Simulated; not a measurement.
# WF2: a scan of the volume

Aim, for WF2: follow the energy without spin against volume.

Program: an electronic-structure code. Level of theory: DFT PBE, scalar-relativistic, plane waves, PAW. These are calculated values, not measurements.

3 further runs of the same task are left out: 1 that didn't finish, 2 set aside as unsound or not needed. Runs told in other sessions of the task aren't counted.

## Step 1: Starting point

It takes space group P4_2/mnm (No. 136, tetragonal). Conventional cell: a = 5.879 Å, b = 5.879 Å, c = 2.477 Å, α = 90.00°, β = 90.00°, γ = 90.00°. W (site symmetry mmm) has 2 F at 2.05 Å in its first shell of neighbours. F (site symmetry m2m) has 1 W at 2.05 Å in its first shell of neighbours.

Structure file:

```xyz
6
Lattice="5.8785 0.0000 0.0000 0.0000 5.8785 0.0000 0.0000 0.0000 2.4770" Properties=species:S:1:pos:R:3 pbc="T T T"
W     0.0000    0.0000    0.0000
W     2.9393    2.9393    1.2385
F     1.4482    1.4482    0.0000
F     4.4304    4.4304    0.0000
F     4.3874    1.4911    1.2385
F     1.4911    4.3874    1.2385
```

It is the result of an earlier relaxation at this level (volume 14.27 Å³/atom; gap on the mesh: none (metal)).

The structure is invented: a known structure type filled with these elements, not a reported compound.

## Step 2: V/V0 = 0.8, start: no spin polarisation

Contents of input.yaml:

```yaml
crystal:
  lattice:
    - [5.457138439, 0.0, 0.0]
    - [0.0, 5.457138439, 0.0]
    - [0.0, 0.0, 2.2994084203]
  atoms:
    - { symbol: W, position: [0.0, 0.0, 0.0] }
    - { symbol: W, position: [0.5, 0.5, 0.5] }
    - { symbol: F, position: [0.2463486688, 0.2463486688, 0.0] }
    - { symbol: F, position: [0.7536513312, 0.7536513312, 0.0] }
    - { symbol: F, position: [0.7463486688, 0.2536513312, 0.5] }
    - { symbol: F, position: [0.2536513312, 0.7463486688, 0.5] }
basis:
  ecutwfc: 420
kpoints:
  mp_grid: { grid: [6, 6, 14] }
hamiltonian:
  xc: pbe
scf:
  occupations: { method: gaussian, width: 0.1 }
  lower_state_search: "off"
output:
  forces: true
  stress: true
  eigenvalues: true
```

Started as:

```console
dft run input.yaml --threads 1 --pin off --max-ram 2560MiB --backend cpu --events-out ev --progress --plain --runs-dir out
```

What it wrote, cut to the lines that bear on the results:

```text
Warning: RAYON_NUM_THREADS=1 ignored (pool sized by the plan → 1); use --threads N
[...]
Pseudopotentials: kind: paw
Pseudopotential: W, paw, valence charge 14, recommended cutoff 420 eV (normal), W.paw
Pseudopotential: F, paw, valence charge 7, recommended cutoff 420 eV (normal), F.paw
Functional definition: PBE
[...]
Crystal: 6 atoms, lattice volume = 68.477 Å³
Basis set: ecut = 420 eV, 1315 PW (Γ), exchange–correlation on 80×80×32 points (8 copies of the dense FFT grid, shifted against one another)
Bands: 34, of which v1, the nominal top of the filled ones, is band 28 counted from 1 (27 counted from 0)
Symmetry: 16 space group operations
Space group: P42/mnm (ITA 136), of the structure as read, at distance tolerance 4.1e-5 Å
k-points: 80 of 504
[...]
SCF iter   1: F=—  HF=-23995.132976 eV  |F-HF|=—  |Δ(HF+E_count)|=         —  Δρ=2.47e-2  dr2=1.40e-1  ethr=1.77e-3  ⟨swp⟩=5.9  Hψ=11479  notcnv=0
[...]
SCF iter   7: F=-23995.100980 eV  HF=-23995.100980 eV  |F-HF|=1.35e-8  |Δ(HF+E_count)|=   4.46e-8  Δρ=7.38e-6  dr2=1.82e-8  ethr=1.79e-10  ⟨swp⟩=8.8  Hψ=11514  notcnv=0
[...]
SCF converged after 7 iterations
Free energy (F): -23995.100980 eV
[...]
E sigma→0 (E₀):  -23995.093428 eV
Entropy (-TS):   -0.015103 eV (-2.517 meV/atom)
Fermi energy:    15.057100 eV
[...]
--- Forces (eV/Å), atoms counted from 1 ---
  atom   1  W      0.00000000    -0.00000000    -0.00000000
  atom   2  W     -0.00000000    -0.00000000    -0.00000000
  atom   3  F      1.41335071     1.41335071     0.00000000
  atom   4  F     -1.41335071    -1.41335071    -0.00000000
  atom   5  F      1.41335071    -1.41335071    -0.00000000
  atom   6  F     -1.41335071     1.41335071     0.00000000
[...]
--- Stress (GPa, compression-positive) ---
       50.697398      -0.000000      -0.000000
       -0.000000      50.697398      -0.000000
       -0.000000      -0.000000      52.060883
  P = ⅓ Tr σ = 51.1519 GPa (511.519 kbar)
--- Band table (eV; the first three rows and the last of 80) ---
[...]
```

Run time: 18 s. Hardware: 1 thread of AMD EPYC (Zen 3), shared host; peak memory 0.44 GiB.

This run gives -3999.1822 eV/atom at zero smearing, pressure 51.15 GPa, largest force 1.999 eV/Å and no gap on the mesh.

## Step 3: V/V0 = 0.86, start: no spin polarisation

input.yaml: that of step 2 with these lines changed.

```diff
@@ -2,5 +2,5 @@
   lattice:
-    - [5.457138439, 0.0, 0.0]
-    - [0.0, 5.457138439, 0.0]
-    - [0.0, 0.0, 2.2994084203]
+    - [5.5902915651, 0.0, 0.0]
+    - [0.0, 5.5902915651, 0.0]
+    - [0.0, 0.0, 2.3555135426]
   atoms:
@@ -25 +25,5 @@
   eigenvalues: true
+  write_density: true
+  write_potential: true
+  elf: true
+  volumetric_format: npy
```

Started as:

```console
dft run input.yaml --threads 1 --pin off --max-ram 2560MiB --backend cpu --events-out ev --progress --plain --runs-dir out
```

What it wrote, cut to the lines that bear on the results:

```text
Warning: RAYON_NUM_THREADS=1 ignored (pool sized by the plan → 1); use --threads N
[...]
Pseudopotentials: kind: paw
Pseudopotential: W, paw, valence charge 14, recommended cutoff 420 eV (normal), W.paw
Pseudopotential: F, paw, valence charge 7, recommended cutoff 420 eV (normal), F.paw
Functional definition: PBE
[...]
Crystal: 6 atoms, lattice volume = 73.613 Å³
Basis set: ecut = 420 eV, 1403 PW (Γ), exchange–correlation on 80×80×32 points (8 copies of the dense FFT grid, shifted against one another)
Bands: 34, of which v1, the nominal top of the filled ones, is band 28 counted from 1 (27 counted from 0)
Symmetry: 16 space group operations
Space group: P42/mnm (ITA 136), of the structure as read, at distance tolerance 4.2e-5 Å
k-points: 80 of 504
[...]
SCF iter   1: F=—  HF=-23996.385992 eV  |F-HF|=—  |Δ(HF+E_count)|=         —  Δρ=2.02e-2  dr2=9.22e-2  ethr=1.77e-3  ⟨swp⟩=5.7  Hψ=11385  notcnv=0
[...]
SCF iter   7: F=-23996.368770 eV  HF=-23996.368770 eV  |F-HF|=1.47e-8  |Δ(HF+E_count)|=   2.95e-9  Δρ=8.90e-6  dr2=2.92e-8  ethr=1.79e-10  ⟨swp⟩=12.4  Hψ=19460  notcnv=0
[...]
SCF converged after 7 iterations
Free energy (F): -23996.368770 eV
[...]
E sigma→0 (E₀):  -23996.360483 eV
Entropy (-TS):   -0.016574 eV (-2.762 meV/atom)
Fermi energy:    13.540460 eV
[...]
--- Forces (eV/Å), atoms counted from 1 ---
  atom   1  W     -0.00000000     0.00000000     0.00000000
  atom   2  W      0.00000000     0.00000000     0.00000000
  atom   3  F      0.85765302     0.85765302     0.00000000
  atom   4  F     -0.85765302    -0.85765302     0.00000000
  atom   5  F      0.85765302    -0.85765302     0.00000000
  atom   6  F     -0.85765302     0.85765302     0.00000000
[...]
--- Stress (GPa, compression-positive) ---
       29.162950       0.000000       0.000000
        0.000000      29.162950       0.000000
        0.000000       0.000000      29.390789
  P = ⅓ Tr σ = 29.2389 GPa (292.389 kbar)
--- Band table (eV; the first three rows and the last of 80) ---
[...]
```

Run time: 30 s. Hardware: 1 thread of AMD EPYC (Zen 3), shared host; peak memory 0.45 GiB.

Density in a lattice plane of the grid's cell (edges 5.59 and 5.59 Å, at 0.000 of the third edge), which holds W and F.

Values in e/Å³, 12 rows by 12 columns:
```
 4.91  2.94  0.47  0.11  0.04  0.02  0.01  0.05  0.22  0.51  0.73  2.93
 1.02  0.47  0.18  0.14  0.08  0.04  0.04  0.20  1.60  5.14  2.12  0.73
 0.14  0.11  0.14  0.19  0.13  0.09  0.10  0.37  4.20 14.03  5.14  0.51
 0.05  0.04  0.08  0.13  0.15  0.22  0.28  0.34  1.40  4.20  1.60  0.22
 0.02  0.02  0.04  0.09  0.22  0.45  0.60  0.45  0.34  0.37  0.20  0.05
 0.01  0.01  0.04  0.10  0.28  0.60  0.81  0.60  0.28  0.10  0.04  0.01
 0.02  0.05  0.20  0.37  0.34  0.45  0.60  0.45  0.22  0.09  0.04  0.02
 0.05  0.22  1.60  4.20  1.40  0.34  0.28  0.22  0.15  0.13  0.08  0.04
 0.14  0.51  5.14 14.03  4.20  0.37  0.10  0.09  0.13  0.19  0.14  0.11
 1.02  0.73  2.12  5.14  1.60  0.20  0.04  0.04  0.08  0.14  0.18  0.47
 4.91  2.93  0.73  0.51  0.22  0.05  0.01  0.02  0.04  0.11  0.47  2.94
 3.58  4.91  1.02  0.14  0.05  0.02  0.01  0.02  0.05  0.14  1.02  4.91
```
Columns run along the first of these edges and rows up along the second, over one cell in 12 and 12 even steps from the bottom left corner. Atoms in the plane (fractional): W at (0.00, 0.00), F at (0.25, 0.25), F at (0.75, 0.75).

ELF in the same plane.

Values, 12 rows by 12 columns:
```
0.65 0.60 0.17 0.05 0.02 0.01 0.01 0.13 0.41 0.44 0.19 0.55
0.42 0.17 0.05 0.05 0.03 0.02 0.03 0.36 0.79 0.76 0.69 0.19
0.10 0.05 0.05 0.03 0.03 0.05 0.10 0.35 0.78 0.41 0.76 0.44
0.04 0.02 0.03 0.03 0.06 0.24 0.36 0.19 0.63 0.78 0.79 0.41
0.01 0.01 0.02 0.05 0.24 0.40 0.39 0.30 0.19 0.35 0.36 0.13
0.00 0.01 0.03 0.10 0.36 0.39 0.31 0.39 0.36 0.10 0.03 0.01
0.01 0.13 0.36 0.35 0.19 0.30 0.39 0.40 0.24 0.05 0.02 0.01
0.04 0.41 0.79 0.78 0.63 0.19 0.36 0.24 0.06 0.03 0.03 0.02
0.10 0.44 0.76 0.41 0.78 0.35 0.10 0.05 0.03 0.03 0.05 0.05
0.42 0.19 0.69 0.76 0.79 0.36 0.03 0.02 0.03 0.05 0.05 0.17
0.65 0.55 0.19 0.44 0.41 0.13 0.01 0.01 0.02 0.05 0.17 0.60
0.00 0.65 0.42 0.10 0.04 0.01 0.00 0.01 0.04 0.10 0.42 0.65
```
Columns run along the first of these edges and rows up along the second, over one cell in 12 and 12 even steps from the bottom left corner. Atoms in the plane (fractional): W at (0.00, 0.00), F at (0.25, 0.25), F at (0.75, 0.75).

Both are smooth fields of the valence electrons: close to the nuclei they are not physical.

Outside the cores ELF peaks at 0.82 beside F, off the lines to its neighbours, 0.6 Å from F; 0.82 in the shell around F, 0.6 Å from F.

Result: -3999.3934 eV/atom at zero smearing, pressure 29.24 GPa, largest force 1.213 eV/Å and no gap on the mesh.

## Step 4: V/V0 = 0.92, start: no spin polarisation

input.yaml: that of step 3 with these lines changed.

```diff
@@ -2,5 +2,5 @@
   lattice:
-    - [5.5902915651, 0.0, 0.0]
-    - [0.0, 5.5902915651, 0.0]
-    - [0.0, 0.0, 2.3555135426]
+    - [5.7173869327, 0.0, 0.0]
+    - [0.0, 5.7173869327, 0.0]
+    - [0.0, 0.0, 2.4090661804]
   atoms:
@@ -25,5 +25 @@
   eigenvalues: true
-  write_density: true
-  write_potential: true
-  elf: true
-  volumetric_format: npy
```

Started as:

```console
dft run input.yaml --threads 1 --pin off --max-ram 2560MiB --backend cpu --events-out ev --progress --plain --runs-dir out
```

What it wrote, cut to the lines that bear on the results:

```text
Warning: RAYON_NUM_THREADS=1 ignored (pool sized by the plan → 1); use --threads N
[...]
Pseudopotentials: kind: paw
Pseudopotential: W, paw, valence charge 14, recommended cutoff 420 eV (normal), W.paw
Pseudopotential: F, paw, valence charge 7, recommended cutoff 420 eV (normal), F.paw
Functional definition: PBE
[...]
Crystal: 6 atoms, lattice volume = 78.749 Å³
Basis set: ecut = 420 eV, 1557 PW (Γ), exchange–correlation on 80×80×36 points (8 copies of the dense FFT grid, shifted against one another)
Bands: 34, of which v1, the nominal top of the filled ones, is band 28 counted from 1 (27 counted from 0)
Symmetry: 16 space group operations
Space group: P42/mnm (ITA 136), of the structure as read, at distance tolerance 4.3e-5 Å
k-points: 80 of 504
[...]
SCF iter   1: F=—  HF=-23997.052130 eV  |F-HF|=—  |Δ(HF+E_count)|=         —  Δρ=1.66e-2  dr2=6.07e-2  ethr=1.77e-3  ⟨swp⟩=5.6  Hψ=11337  notcnv=0
[...]
SCF iter   7: F=-23997.044485 eV  HF=-23997.044485 eV  |F-HF|=4.61e-9  |Δ(HF+E_count)|=   2.33e-8  Δρ=4.47e-6  dr2=7.34e-9  ethr=1.79e-10  ⟨swp⟩=8.0  Hψ=11234  notcnv=0
[...]
SCF converged after 7 iterations
Free energy (F): -23997.044485 eV
[...]
E sigma→0 (E₀):  -23997.035153 eV
Entropy (-TS):   -0.018663 eV (-3.110 meV/atom)
Fermi energy:    12.201992 eV
[...]
--- Forces (eV/Å), atoms counted from 1 ---
  atom   1  W      0.00000000    -0.00000000     0.00000000
  atom   2  W     -0.00000000    -0.00000000    -0.00000000
  atom   3  F      0.42862374     0.42862374     0.00000000
  atom   4  F     -0.42862374    -0.42862374    -0.00000000
  atom   5  F      0.42862374    -0.42862374    -0.00000000
  atom   6  F     -0.42862374     0.42862374     0.00000000
[...]
--- Stress (GPa, compression-positive) ---
       13.881027       0.000000      -0.000000
        0.000000      13.881027      -0.000000
       -0.000000      -0.000000      13.650369
  P = ⅓ Tr σ = 13.8041 GPa (138.041 kbar)
--- Band table (eV; the first three rows and the last of 80) ---
[...]
```

It took 24 s on 1 thread of AMD EPYC (Zen 3), shared host; peak memory 0.46 GiB.

This run gives -3999.5059 eV/atom at zero smearing, pressure 13.80 GPa, largest force 0.606 eV/Å and no gap on the mesh.

## Step 5: V/V0 = 0.96, start: no spin polarisation

input.yaml: that of step 4 with these lines changed.

```diff
@@ -2,5 +2,5 @@
   lattice:
-    - [5.7173869327, 0.0, 0.0]
-    - [0.0, 5.7173869327, 0.0]
-    - [0.0, 0.0, 2.4090661804]
+    - [5.7990749254, 0.0, 0.0]
+    - [0.0, 5.7990749254, 0.0]
+    - [0.0, 0.0, 2.4434860619]
   atoms:
```

Started as:

```console
dft run input.yaml --threads 1 --pin off --max-ram 2560MiB --backend cpu --events-out ev --progress --plain --runs-dir out
```

What it wrote, cut to the lines that bear on the results:

```text
Warning: RAYON_NUM_THREADS=1 ignored (pool sized by the plan → 1); use --threads N
[...]
Pseudopotentials: kind: paw
Pseudopotential: W, paw, valence charge 14, recommended cutoff 420 eV (normal), W.paw
Pseudopotential: F, paw, valence charge 7, recommended cutoff 420 eV (normal), F.paw
Functional definition: PBE
[...]
Crystal: 6 atoms, lattice volume = 82.173 Å³
Basis set: ecut = 420 eV, 1581 PW (Γ), exchange–correlation on 80×80×36 points (8 copies of the dense FFT grid, shifted against one another)
Bands: 34, of which v1, the nominal top of the filled ones, is band 28 counted from 1 (27 counted from 0)
Symmetry: 16 space group operations
Space group: P42/mnm (ITA 136), of the structure as read, at distance tolerance 4.3e-5 Å
k-points: 80 of 504
[...]
SCF iter   1: F=—  HF=-23997.259157 eV  |F-HF|=—  |Δ(HF+E_count)|=         —  Δρ=1.48e-2  dr2=4.98e-2  ethr=1.77e-3  ⟨swp⟩=5.5  Hψ=11270  notcnv=0
[...]
SCF iter   7: F=-23997.254063 eV  HF=-23997.254063 eV  |F-HF|=2.19e-9  |Δ(HF+E_count)|=   1.81e-8  Δρ=5.07e-6  dr2=1.19e-8  ethr=1.79e-10  ⟨swp⟩=7.5  Hψ=11161  notcnv=0
[...]
SCF converged after 7 iterations
Free energy (F): -23997.254063 eV
[...]
E sigma→0 (E₀):  -23997.243860 eV
Entropy (-TS):   -0.020405 eV (-3.401 meV/atom)
Fermi energy:    11.392348 eV
[...]
--- Forces (eV/Å), atoms counted from 1 ---
  atom   1  W      0.00000000    -0.00000000     0.00000000
  atom   2  W      0.00000000     0.00000000     0.00000000
  atom   3  F      0.19681277     0.19681277     0.00000000
  atom   4  F     -0.19681277    -0.19681277     0.00000000
  atom   5  F      0.19681277    -0.19681277     0.00000000
  atom   6  F     -0.19681277     0.19681277     0.00000000
[...]
--- Stress (GPa, compression-positive) ---
        6.186507       0.000000       0.000000
        0.000000       6.186507       0.000000
        0.000000       0.000000       5.951642
  P = ⅓ Tr σ = 6.1082 GPa (61.082 kbar)
--- Band table (eV; the first three rows and the last of 80) ---
[...]
```

Wall time 28 s (1 thread of AMD EPYC (Zen 3), shared host); peak memory 0.46 GiB.

This run gives -3999.5406 eV/atom at zero smearing, pressure 6.11 GPa, largest force 0.278 eV/Å and no gap on the mesh.

(Part 1 of 2 ends here.)
